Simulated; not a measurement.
**Ta (bcc type): how the settings move a relaxation**

Aim: see which settings change the result for Ta (bcc type), by how much, and at what cost.

Computed with an electronic-structure code (reference: DFT, PBEsol, PAW with the program's default frozen-core files, scalar-relativistic, unless a step's input says otherwise).

### Step 1. The structure to begin with

It takes space group Im-3m (No. 229, cubic). Conventional cell: a = 3.284 Å, b = 3.284 Å, c = 3.284 Å, α = 90.00°, β = 90.00°, γ = 90.00°. Around Ta (site symmetry m-3m) lie 8 Ta at 2.84 Å.

Structure file:

```xyz
1
Lattice="-1.6419 1.6419 1.6419 1.6419 -1.6419 1.6419 1.6419 1.6419 -1.6419" Properties=species:S:1:pos:R:3 pbc="T T T"
Ta    0.0000    0.0000    0.0000
```

### Step 2. The reference run

File input.yaml:

```yaml
crystal:
  lattice:
    - [-1.6418947464, 1.6418947464, 1.6418947464]
    - [1.6418947464, -1.6418947464, 1.6418947464]
    - [1.6418947464, 1.6418947464, -1.6418947464]
  atoms:
    - { symbol: Ta, position: [0.0, 0.0, 0.0] }
kpoints:
  mp_grid: { grid: [19, 19, 19] }
scf:
  occupations: { method: fermi_dirac, width: 0.05 }
hamiltonian:
  xc: pbesol
  pseudopotentials: { kind: paw }
output:
  forces: true
  stress: true
  write_density: true
  write_potential: true
  elf: true
  volumetric_format: npy
relax:
  f_tol: 0.005
  max_steps: 40
  cell: {}
```

On the command line:

```bash
$ dft run input.yaml --threads 2 --pin off --max-ram 4096MiB --backend cpu --events-out ev --progress --plain --runs-dir out
```

From the output:

```text
[...]
Basis set: ecut = 420 eV, 369 PW (Γ), exchange–correlation on 40×40×40 points (8 copies of the dense FFT grid, shifted against one another)
[...]
k-points: 220 of 6859
[...]
SCF iter   1: F=—  HF=-9806.503470 eV  |F-HF|=—  |Δ(HF+E_count)|=         —  Δρ=2.18e-3  dr2=2.21e-4  ethr=1.77e-3  ⟨swp⟩=5.8  Hψ=14034  notcnv=0
preconditioner: auto → none  [metal: Δε(μ)=0.014 eV  Ē_g=8.462 eV  σ=0.050 eV  W_gap=0.07  n_scr=0 (ndim 8)  ℏωp=19.7 eV  f_vac=0.000  D(μ)=1.37/eV (n_scr^D=12)]
SCF iter   2: F=—  HF=-9806.503281 eV  |F-HF|=—  |Δ(HF+E_count)|=   1.89e-4  Δρ=1.03e-3  dr2=4.78e-5  ethr=1.70e-6  ⟨swp⟩=2.1  Hψ=5342  notcnv=0
[...]
relax step   1: F+E_penalty+E_count = -9806.50331959 eV  Δ(F+E_penalty+E_count) = +0.000e0 eV  max|allowed force component| = 0.000e0 eV/Å  Δτ_max = 0.0000 Å  P = -0.329 GPa  Ω = 17.705 Å³  (6 SCF iters, dr2 threshold 1.00e-7 eV, accepted)
[...]
Basis set: ecut = 420 eV, 321 PW (Γ), exchange–correlation on 40×40×40 points (8 copies of the dense FFT grid, shifted against one another)
[...]
relax step   2: F+E_penalty+E_count = -9806.50315478 eV  Δ(F+E_penalty+E_count) = +1.648e-4 eV  max|allowed force component| = 0.000e0 eV/Å  Δτ_max = 0.0000 Å  P = +0.934 GPa  Ω = 17.597 Å³  energy of the carried Pulay correction = +3.620e-5 eV  (3 SCF iters, 
[...]
relax step   3: F+E_penalty+E_count = -9806.50335817 eV  Δ(F+E_penalty+E_count) = -3.858e-5 eV  max|allowed force component| = 0.000e0 eV/Å  Δτ_max = 0.0000 Å  P = -0.002 GPa  Ω = 17.677 Å³  energy of the carried Pulay correction = +9.448e-6 eV  (4 SCF iters, 
[...]
SCF iter   2: F=—  HF=-9806.503351 eV  |F-HF|=—  |Δ(HF+E_count)|=   1.88e-6  Δρ=9.26e-7  dr2=1.52e-11  ethr=1.00e-12  ⟨swp⟩=2.9  Hψ=4430  notcnv=0
SCF iter   3: F=-9806.503351 eV  HF=-9806.503351 eV  |F-HF|=1.82e-12  |Δ(HF+E_count)|=  1.82e-11  Δρ=7.30e-8  dr2=3.68e-13  ethr=1.00e-12  ⟨swp⟩=6.1  Hψ=10637  notcnv=0
[...]
relax step   4: F+E_penalty+E_count = -9806.50335115 eV  Δ(F+E_penalty+E_count) = +7.011e-6 eV  max|allowed force component| = 0.000e0 eV/Å  Δτ_max = 0.0000 Å  P = -0.003 GPa  Ω = 17.677 Å³  stress off target by 2.74e-3 GPa  SCF on the basis re-selected at thi
[...]
SCF converged after 3 iterations
Free energy (F): -9806.503351 eV
[...]
E sigma→0 (E₀):  -9806.497733 eV
[...]
Fermi energy:    18.856539 eV
[...]
  P = ⅓ Tr σ = -0.0027 GPa (-0.027 kbar)
[...]
--- Relaxed structure (3 steps of the walk, 2 accepted, 1 SCFs on fresh bases) ---
[...]
```

Wall time 3.7 s (2 threads of Intel Xeon Platinum 8488C (Sapphire Rapids), shared host); peak memory 0.4 GiB.

### Step 3. Variant: xc rpbe

Changes to input.yaml since step 2:

```diff
@@ -12,3 +12,3 @@
 hamiltonian:
-  xc: pbesol
+  xc: rpbe
   pseudopotentials: { kind: paw }
```

On the command line:

```bash
$ dft run input.yaml --threads 2 --pin off --max-ram 4096MiB --backend cpu --events-out ev --progress --plain --runs-dir out
```

Output:

```text
Engine: dft
Pseudopotentials: kind: paw
Pseudopotential: Ta, paw, valence charge 13, recommended cutoff 420 eV (normal)
Functional definition: RPBE
  parameter kappa = 0.804
  parameter beta = 0.06672455060314922
  exchange = rpbe_x(kappa = kappa, mu = beta*pi^2/3)
  correlation = pbe_c(beta = beta)
Crystal: 1 atoms, lattice volume = 17.705 Å³
Basis set: ecut = 420 eV, 369 PW (Γ), exchange–correlation on 40×40×40 points (8 copies of the dense FFT grid, shifted against one another)
Bands: 11, of which v1, the nominal top of the filled ones, is band 7 counted from 1 (6 counted from 0)
Symmetry: 48 space group operations
Space group: Im-3m (ITA 229), of the structure as read, at distance tolerance 2.6e-5 Å
k-points: 220 of 6859
Non-local potential: Ta, projectors of the file, l = 0: 3, l = 1: 2, l = 2: 2, l = 3: 1
PAW form: soft (Blöchl's): semilocal exchange-correlation on the pseudo side does not see the compensation charge
PAW frozen core: Ta, regenerated for the run's functional, and the local potential with it (the file was generated under x = pbe(κ = 0.804, μ = 0.2195149727645171), c = pbe(β = 0.06672455060314922))
PAW one-centre angular grid: Ta, 590 points (default); XC on 64 Gauss nodes
Initial density: superposition of atomic densities (neutral atoms: chi_scale 0, normalization atom), corrected by the library's trained network
Initial wavefunctions: pseudopotential atomic-orbital guess
Functional: x = rpbe, c = pbe(β = 0.06672455060314922)
SCF iter   1: F=—  HF=-9944.780335 eV  |F-HF|=—  |Δ(HF+E_count)|=         —  Δρ=2.89e-3  dr2=5.00e-4  ethr=1.77e-3  ⟨swp⟩=5.9  Hψ=13951  notcnv=0
preconditioner: auto → none  [metal: Δε(μ)=0.005 eV  Ē_g=8.474 eV  σ=0.050 eV  W_gap=0.02  n_scr=0 (ndim 8)  ℏωp=19.7 eV  f_vac=0.000  D(μ)=1.34/eV (n_scr^D=12)]
SCF iter   2: F=—  HF=-9944.780405 eV  |F-HF|=—  |Δ(HF+E_count)|=   7.05e-5  Δρ=1.48e-3  dr2=1.43e-4  ethr=3.85e-6  ⟨swp⟩=2.3  Hψ=5033  notcnv=0
SCF iter   3: F=—  HF=-9944.780536 eV  |F-HF|=—  |Δ(HF+E_count)|=   1.30e-4  Δρ=1.74e-4  dr2=1.65e-6  ethr=1.10e-6  ⟨swp⟩=2.0  Hψ=3813  notcnv=0
SCF iter   4: F=—  HF=-9944.780538 eV  |F-HF|=—  |Δ(HF+E_count)|=   2.76e-6  Δρ=6.18e-5  dr2=1.67e-7  ethr=1.27e-8  ⟨swp⟩=1.0  Hψ=2393  notcnv=0
iter 5 did not close the SCF: its close was put off for the readings that it lacked (scf_convergence_deferred on its scf_iter line)
SCF iter   5: F=-9944.780538 eV  HF=-9944.780538 eV  |F-HF|=1.69e-8  |Δ(HF+E_count)|=   3.31e-8  Δρ=2.24e-5  dr2=2.85e-8  ethr=1.29e-9  ⟨swp⟩=2.0  Hψ=3279  notcnv=0
SCF iter   6: F=-9944.780538 eV  HF=-9944.780538 eV  |F-HF|=8.55e-10  |Δ(HF+E_count)|=   1.18e-8  Δρ=5.18e-6  dr2=1.52e-9  ethr=2.19e-10  ⟨swp⟩=5.0  Hψ=11722  notcnv=0
SCF 1 converged in 6 iterations: F = -9944.780538 eV  dr2 = 1.52e-9
relax step   1: F+E_penalty+E_count = -9944.78053831 eV  Δ(F+E_penalty+E_count) = +0.000e0 eV  max|allowed force component| = 0.000e0 eV/Å  Δτ_max = 0.0000 Å  P = +10.448 GPa  Ω = 17.705 Å³  (6 SCF iters, dr2 threshold 1.00e-7 eV, accepted)
Crystal: 1 atoms, lattice volume = 20.423 Å³
Basis set: ecut = 420 eV, 381 PW (Γ), exchange–correlation on 40×40×40 points (8 copies of the dense FFT grid, shifted against one another)
Initial density: handed on by an earlier stage of this run
Initial wavefunctions: those handed on with the density
iter 1 solved again at ethr=2.18e-5 eV; its pass at ethr=3.10e-3 eV (dr2=2.83e-3 eV) is discarded
SCF iter   1: F=—  HF=-9944.718865 eV  |F-HF|=—  |Δ(HF+E_count)|=         —  Δρ=4.02e-3  dr2=2.21e-3  ethr=2.18e-5  ⟨swp⟩=2.0  Hψ=19227  notcnv=0
preconditioner: auto → none  [metal: Δε(μ)=0.017 eV  Ē_g=7.337 eV  σ=0.050 eV  W_gap=0.09  n_scr=0 (ndim 8)  ℏωp=18.4 eV  f_vac=0.000  D(μ)=1.55/eV (n_scr^D=18)]
SCF iter   2: F=—  HF=-9944.719201 eV  |F-HF|=—  |Δ(HF+E_count)|=   3.36e-4  Δρ=1.56e-3  dr2=1.40e-4  ethr=1.70e-5  ⟨swp⟩=2.5  Hψ=3359  notcnv=0
SCF iter   3: F=—  HF=-9944.719531 eV  |F-HF|=—  |Δ(HF+E_count)|=   3.31e-4  Δρ=4.48e-4  dr2=1.09e-5  ethr=1.08e-6  ⟨swp⟩=2.5  Hψ=3343  notcnv=0
SCF iter   4: F=—  HF=-9944.719559 eV  |F-HF|=—  |Δ(HF+E_count)|=   2.75e-5  Δρ=2.10e-5  dr2=7.27e-8  ethr=7.69e-10  ⟨swp⟩=6.6  Hψ=13661  notcnv=0
SCF iter   5: F=-9944.719559 eV  HF=-9944.719559 eV  |F-HF|=9.09e-12  |Δ(HF+E_count)|=   2.17e-9  Δρ=3.26e-6  dr2=1.03e-9  ethr=5.60e-10  ⟨swp⟩=5.6  Hψ=12193  notcnv=0
SCF 2 converged in 5 iterations: F = -9944.719559 eV  dr2 = 1.03e-9
relax step   2: F+E_penalty+E_count = -9944.71955897 eV  Δ(F+E_penalty+E_count) = +6.098e-2 eV  max|allowed force component| = 0.000e0 eV/Å  Δτ_max = 0.0000 Å  P = -14.651 GPa  Ω = 20.423 Å³  energy of the carried Pulay correction = -1.047e-3 eV  (5 SCF iters, dr2 threshold 1.00e-7 eV, rejected (line search))
Crystal: 1 atoms, lattice volume = 18.743 Å³
iter 1 solved again at ethr=4.32e-6 eV; its pass at ethr=3.10e-3 eV (dr2=5.62e-4 eV) is discarded
SCF iter   1: F=—  HF=-9944.808196 eV  |F-HF|=—  |Δ(HF+E_count)|=         —  Δρ=2.30e-3  dr2=5.42e-4  ethr=4.32e-6  ⟨swp⟩=1.8  Hψ=18901  notcnv=0
preconditioner: auto → none  [metal: Δε(μ)=0.023 eV  Ē_g=7.995 eV  σ=0.050 eV  W_gap=0.11  n_scr=0 (ndim 8)  ℏωp=19.2 eV  f_vac=0.000  D(μ)=1.35/eV (n_scr^D=12)]
SCF iter   2: F=—  HF=-9944.808355 eV  |F-HF|=—  |Δ(HF+E_count)|=   1.59e-4  Δρ=9.43e-4  dr2=4.62e-5  ethr=4.17e-6  ⟨swp⟩=2.4  Hψ=3357  notcnv=0
SCF iter   3: F=—  HF=-9944.808466 eV  |F-HF|=—  |Δ(HF+E_count)|=   1.11e-4  Δρ=2.27e-4  dr2=2.49e-6  ethr=3.55e-7  ⟨swp⟩=2.5  Hψ=3416  notcnv=0
SCF iter   4: F=—  HF=-9944.808472 eV  |F-HF|=—  |Δ(HF+E_count)|=   5.36e-6  Δρ=9.11e-6  dr2=7.98e-9  ethr=1.92e-8  ⟨swp⟩=2.9  Hψ=3931  notcnv=0
SCF iter   5: F=—  HF=-9944.808472 eV  |F-HF|=—  |Δ(HF+E_count)|=   1.06e-7  Δρ=1.13e-6  dr2=1.56e-10  ethr=6.14e-11  ⟨swp⟩=2.2  Hψ=3575  notcnv=0
SCF iter   6: F=-9944.808472 eV  HF=-9944.808472 eV  |F-HF|=0.00e0  |Δ(HF+E_count)|=  4.18e-11  Δρ=6.79e-8  dr2=3.26e-13  ethr=1.00e-12  ⟨swp⟩=5.9  Hψ=9297  notcnv=0
SCF 3 converged in 6 iterations: F = -9944.808472 eV  dr2 = 3.26e-13
relax step   3: F+E_penalty+E_count = -9944.80847176 eV  Δ(F+E_penalty+E_count) = -2.793e-2 eV  max|allowed force component| = 0.000e0 eV/Å  Δτ_max = 0.0000 Å  P = -1.208 GPa  Ω = 18.743 Å³  energy of the carried Pulay correction = -4.184e-4 eV  (6 SCF iters, accepted)
Crystal: 1 atoms, lattice volume = 18.630 Å³
iter 1 solved again at ethr=5.80e-8 eV; its pass at ethr=3.10e-3 eV (dr2=7.54e-6 eV) is discarded
SCF iter   1: F=—  HF=-9944.808968 eV  |F-HF|=—  |Δ(HF+E_count)|=         —  Δρ=1.72e-4  dr2=3.43e-6  ethr=5.80e-8  ⟨swp⟩=2.7  Hψ=16792  notcnv=0
preconditioner: auto → none  [metal: Δε(μ)=0.026 eV  Ē_g=8.051 eV  σ=0.050 eV  W_gap=0.13  n_scr=0 (ndim 8)  ℏωp=19.2 eV  f_vac=0.000  D(μ)=1.34/eV (n_scr^D=12)]
SCF iter   2: F=—  HF=-9944.808971 eV  |F-HF|=—  |Δ(HF+E_count)|=   3.15e-6  Δρ=6.83e-5  dr2=2.60e-7  ethr=2.64e-8  ⟨swp⟩=2.4  Hψ=3323  notcnv=0
SCF iter   3: F=-9944.808972 eV  HF=-9944.808972 eV  |F-HF|=4.00e-8  |Δ(HF+E_count)|=   6.16e-7  Δρ=1.64e-5  dr2=1.21e-8  ethr=7.69e-10  ⟨swp⟩=8.3  Hψ=11775  notcnv=0
SCF 4 converged in 3 iterations: F = -9944.808972 eV  dr2 = 1.21e-8
relax step   4: F+E_penalty+E_count = -9944.80897178 eV  Δ(F+E_penalty+E_count) = -5.000e-4 eV  max|allowed force component| = 0.000e0 eV/Å  Δτ_max = 0.0000 Å  P = -0.075 GPa  Ω = 18.630 Å³  energy of the carried Pulay correction = -3.739e-4 eV  (3 SCF iters, dr2 threshold 1.00e-7 eV, accepted)
Crystal: 1 atoms, lattice volume = 18.622 Å³
iter 1 solved again at ethr=5.03e-10 eV; its pass at ethr=3.10e-3 eV (dr2=6.55e-8 eV) is discarded
SCF iter   1: F=—  HF=-9944.808974 eV  |F-HF|=—  |Δ(HF+E_count)|=         —  Δρ=2.66e-5  dr2=4.43e-8  ethr=5.03e-10  ⟨swp⟩=2.4  Hψ=16648  notcnv=0
preconditioner: auto → none  [metal: Δε(μ)=0.026 eV  Ē_g=8.055 eV  σ=0.050 eV  W_gap=0.13  n_scr=0 (ndim 8)  ℏωp=19.2 eV  f_vac=0.000  D(μ)=1.34/eV (n_scr^D=12)]
SCF iter   2: F=-9944.808976 eV  HF=-9944.808976 eV  |F-HF|=2.43e-8  |Δ(HF+E_count)|=   2.49e-6  Δρ=1.29e-5  dr2=7.77e-9  ethr=1.08e-10  ⟨swp⟩=5.2  Hψ=11751  notcnv=0
SCF 5 converged in 2 iterations: F = -9944.808976 eV  dr2 = 7.77e-9
relax step   5: F+E_penalty+E_count = -9944.80897645 eV  Δ(F+E_penalty+E_count) = -4.669e-6 eV  max|allowed force component| = 0.000e0 eV/Å  Δτ_max = 0.0000 Å  P = +0.000 GPa  Ω = 18.622 Å³  energy of the carried Pulay correction = -3.710e-4 eV  (2 SCF iters, dr2 threshold 1.40e-8 eV, accepted)
Initial wavefunctions: pseudopotential atomic-orbital guess (no wavefunctions were taken with the density)
iter 1 solved again at ethr=7.41e-8 eV; its pass at ethr=3.10e-3 eV (dr2=9.64e-6 eV) is discarded
SCF iter   1: F=—  HF=-9944.809363 eV  |F-HF|=—  |Δ(HF+E_count)|=         —  Δρ=3.78e-4  dr2=8.19e-7  ethr=7.41e-8  ⟨swp⟩=3.1  Hψ=20119  notcnv=0
SCF iter   2: F=—  HF=-9944.809407 eV  |F-HF|=—  |Δ(HF+E_count)|=   4.36e-5  Δρ=1.89e-4  dr2=1.97e-7  ethr=6.30e-9  ⟨swp⟩=1.0  Hψ=2429  notcnv=0
SCF iter   3: F=—  HF=-9944.809420 eV  |F-HF|=—  |Δ(HF+E_count)|=   1.38e-5  Δρ=3.01e-6  dr2=2.13e-10  ethr=1.51e-9  ⟨swp⟩=2.0  Hψ=3619  notcnv=0
SCF iter   4: F=—  HF=-9944.809420 eV  |F-HF|=—  |Δ(HF+E_count)|=   2.58e-9  Δρ=3.92e-7  dr2=3.06e-11  ethr=1.00e-12  ⟨swp⟩=6.7  Hψ=11446  notcnv=0
SCF iter   5: F=-9944.809420 eV  HF=-9944.809420 eV  |F-HF|=1.82e-12  |Δ(HF+E_count)|=  9.09e-12  Δρ=1.05e-7  dr2=8.67e-13  ethr=1.00e-12  ⟨swp⟩=5.4  Hψ=8643  notcnv=0
SCF 6 converged in 5 iterations: F = -9944.809420 eV  dr2 = 8.67e-13
relax step   6: F+E_penalty+E_count = -9944.80942042 eV  Δ(F+E_penalty+E_count) = -4.440e-4 eV  max|allowed force component| = 0.000e0 eV/Å  Δτ_max = 0.0000 Å  P = +0.025 GPa  Ω = 18.622 Å³  stress off target by 2.46e-2 GPa  SCF on the basis re-selected at this cell (its energy is not comparable with the rows above)  (5 SCF iters)
basis re-selected at this cell: Δ(F+E_penalty+E_count) = -4.440e-4 eV, ΔP = +0.024 GPa vs the last step (what re-selecting the basis moved, of the pressure what is left beyond the Pulay correction that the steps carried, after the strain that the cell walked since its last selection, with what the two solves' SCF thresholds leave and, on support functions, any second-order correction that the steps lacked; it is no measure of the basis error at this ecutwfc). This SCF's stress stands 2.46e-2 GPa from its target on what of the cell is left free (relax.cell.stress_tol is 5.00e-2 GPa) and its largest allowed force component is 0.00e0 eV/Å (relax.f_tol is 5.00e-3 eV/Å): within both
SCF converged after 5 iterations
Free energy (F): -9944.809420 eV
Harris-Foulkes:  -9944.809420 eV  (|F-HF|=1.82e-12)
Internal energy: -9944.798207 eV  (E = F + TS)
E sigma→0 (E₀):  -9944.803814 eV
Entropy (-TS):   -0.011214 eV (-11.214 meV/atom)
Fermi energy:    18.022469 eV
--- Per-component energies (eV) ---
  E_band       = -111.794272
  E_kinetic    = 365.102720
  E_local      = -565.614751  (includes V_loc(G=0)·N_el)
  E_nonlocal   = 13.602906
  E_hartree    = 195.282621
  E_xc         = -218.474556
  E_vxc        = -203.517684  (∫ρ·V_xc dr)
  E_paw        = -8408.712457  (= ΣΔE_a)
  E_vpaw       = -111.932870  (= ΣTr[D̂ρ^β])
  E_aug_tail   = 0.000149  (compensation charges beyond the density's cutoff)
  E_ewald      = -1325.957012
  E_core_change = -0.027827  (= ΣΔE_core)
  E_smearing   = -0.011214  (= −TS)
  E_closure    = 0.000000  (closes the sum)
  Σ components = -9944.809420   (vs F -9944.809420, Δ=0.00e0)
--- Forces (eV/Å), atoms counted from 1 ---
  atom   1  Ta     0.00000000     0.00000000     0.00000000
  max |Σ_I F_I| component: 1.59e-32 eV/Å
--- Stress (GPa, compression-positive) ---
        0.024634       0.000000      -0.000000
        0.000000       0.024634      -0.000000
        0.000000      -0.000000       0.024634
  P = ⅓ Tr σ = 0.0246 GPa (0.246 kbar)
--- Band table (eV; the first three rows and the last of 220) ---
  k-point 0: bands = ["-49.1655", "-15.1500", "-15.1500", "-15.1500", "10.2628", "18.7844", "18.7844", "18.7844", "21.9488", "21.9488", "32.5014"]
  k-point 1: bands = ["-49.1628", "-15.1806", "-15.1595", "-15.1501", "10.3813", "18.7067", "18.7627", "18.9007", "21.8202", "21.9489", "32.6083"]
  k-point 2: bands = ["-49.1551", "-15.2686", "-15.1871", "-15.1505", "10.7267", "18.4906", "18.6728", "19.2462", "21.5391", "21.9551", "32.8828"]
  k-point 219: bands = ["-48.9926", "-15.8855", "-15.8801", "-15.8801", "14.4636", "14.4761", "24.1879", "24.1879", "24.5535", "26.1201", "26.8266"]
--- Relaxed structure (5 steps of the walk, 4 accepted, 1 SCFs on fresh bases) ---
  F+E_penalty+E_count = -9944.80942042 eV   max|allowed force component| = 0.000e0 eV/Å   (the final SCF, on the basis selected at the relaxed cell)
  cell:  # Å, volume = 18.6225 Å³
    - [-1.669778959690863, 1.669778959690863, 1.669778959690863]
    - [1.669778959690863, -1.669778959690863, 1.669778959690863]
    - [1.669778959690863, 1.669778959690863, -1.669778959690863]
  atoms:
    - { symbol: Ta, position: [0.0, 0.0, 0.0] }
```

It took 5.1 s on 2 threads of Intel Xeon Platinum 8488C (Sapphire Rapids), shared host; peak memory 0.4 GiB.

Total energies don't compare across a change of functional; the final volume goes from 17.68 to 18.62 Å³.

### Step 4. All runs together

| run | ending | energy change | pressure (GPa) | gap (eV) | force (eV/Å) | cycles | time |
| --- | --- | --- | --- | --- | --- | --- | --- |
| reference | converged | - | 0.0 | 0.00 | 0.00 | 16 | 3.7 s |
| 1: xc rpbe | converged | not comparable | 0.0 | 0.00 | 0.00 | 27 | 5.1 s |

After a change of functional the difference of the totals has no physical meaning; the final volume goes from 17.68 to 18.62 Å³.
